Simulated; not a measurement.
# CdBiCl3: one candidate structure, part 3 of 3

Where does CdBiCl3 go from the start given, cubic perovskite type (Pm-3m, No. 221)?

DFT r2SCAN, scalar-relativistic, plane waves, PAW. The steps go on from the part before.

### 4 Second relaxation

File input.yaml:

```yaml
crystal:
  lattice:
    - [5.1271587646, 0.0, 0.0]
    - [0.0, 5.1271587646, 0.0]
    - [0.0, 0.0, 5.1271587646]
  atoms:
    - { symbol: Cd, position: [0.5, 0.5, 0.5] }
    - { symbol: Bi, position: [0.0, 0.0, 0.0] }
    - { symbol: Cl, position: [0.0, 0.5, 0.5] }
    - { symbol: Cl, position: [0.5, 0.0, 0.5] }
    - { symbol: Cl, position: [0.5, 0.5, 0.0] }
basis:
  ecutwfc: 500
kpoints:
  mp_grid: { grid: [8, 8, 8] }
hamiltonian:
  xc: r2scan
scf:
  occupations: { method: gaussian, width: 0.1 }
output:
  forces: true
  stress: true
  eigenvalues: true
relax:
  adjacent_minimum: "off"
  f_tol: 0.01
  max_steps: 80
  cell: { stress_tol: 0.05 }
```

The run is started by

```
> dft run input.yaml --threads 1 --pin off --max-ram 2560MiB --backend cpu --events-out ev --progress --plain --runs-dir out
```

The program printed, cut to the lines that bear on the results:

```text
Warning: RAYON_NUM_THREADS=1 ignored (pool sized by the plan → 1); use --threads N
[...]
Pseudopotentials: kind: paw
Pseudopotential: Cd, paw, valence charge 20, recommended cutoff 500 eV (meta_gga), Cd.paw
Pseudopotential: Bi, paw, valence charge 15, recommended cutoff 500 eV (meta_gga), Bi.paw
Pseudopotential: Cl, paw, valence charge 7, recommended cutoff 500 eV (meta_gga), Cl.paw
Functional definition: r2SCAN
[...]
Crystal: 5 atoms, lattice volume = 134.782 Å³
[...]
  cell:  # Å, volume = 134.7815 Å³
    - [5.1271587646, 0.0, 0.0]
    - [0.0, 5.1271587646, 0.0]
    - [0.0, 0.0, 5.1271587646]
  atoms:
    - { symbol: Cd, position: [0.49999999999999994, 0.49999999999999994, 0.49999999999999994] }
    - { symbol: Bi, position: [0.0, 0.0, 0.0] }
    - { symbol: Cl, position: [0.0, 0.49999999999999994, 0.49999999999999994] }
    - { symbol: Cl, position: [0.49999999999999994, 0.0, 0.49999999999999994] }
    - { symbol: Cl, position: [0.49999999999999994, 0.49999999999999994, 0.0] }
```

Wall time 38 s (1 thread of Intel Xeon Platinum 8488C (Sapphire Rapids), shared host); peak memory 0.83 GiB.

Step by step:

| step | E - E(step 1) (eV/cell) | largest force component (eV/Å) | pressure (GPa) | volume (Å³) |
| --- | --- | --- | --- | --- |
| 1 | 0.0000 | 0.0000 | 0.00 | 134.78 |
| 2 | 0.0000 | 0.0000 | 0.00 | 134.78 |

Step 1 is the start. Step 2 repeats the geometry before it on a plane-wave basis chosen anew for that cell, so its energy need not be comparable with the rows above.

|  | before | after | change |
| --- | --- | --- | --- |
| a (Å) | 5.127 | 5.127 | 0.0 % |
| b (Å) | 5.127 | 5.127 | 0.0 % |
| c (Å) | 5.127 | 5.127 | 0.0 % |
| volume (Å³/atom) | 26.96 | 26.96 | 0.0 % |
| shortest distance (Å) | 2.564 | 2.564 | 0.0 % |
| space group (0.01 Å) | Pm-3m | Pm-3m | same |

The run keeps the 48 symmetry operations of the start, so it could not have lowered the symmetry.

### 5 Results

What follows sums up all 3 parts. Changes of volume or cell count from the first structure of part 1.

Formation energies count from the elements, computed with the same settings in runs not shown here.

```
                          quantity                                                                      value
                              cell  a = 5.127 Å, b = 5.127 Å, c = 5.127 Å, α = 90.00°, β = 90.00°, γ = 90.00°
                       space group                                                            Pm-3m (No. 221)
                            volume                                                              26.96 Å³/atom
                   gap on the mesh                                                               none (metal)
formation energy from the elements                                                             -0.577 eV/atom
```

The space group stayed Pm-3m, and from the first guess the volume went from 25.08 to 26.96 Å³/atom. With -0.58 eV/atom it lies under the elements, which doesn't yet make it stable against other compounds of them. Spin-orbit coupling is left out for Bi.
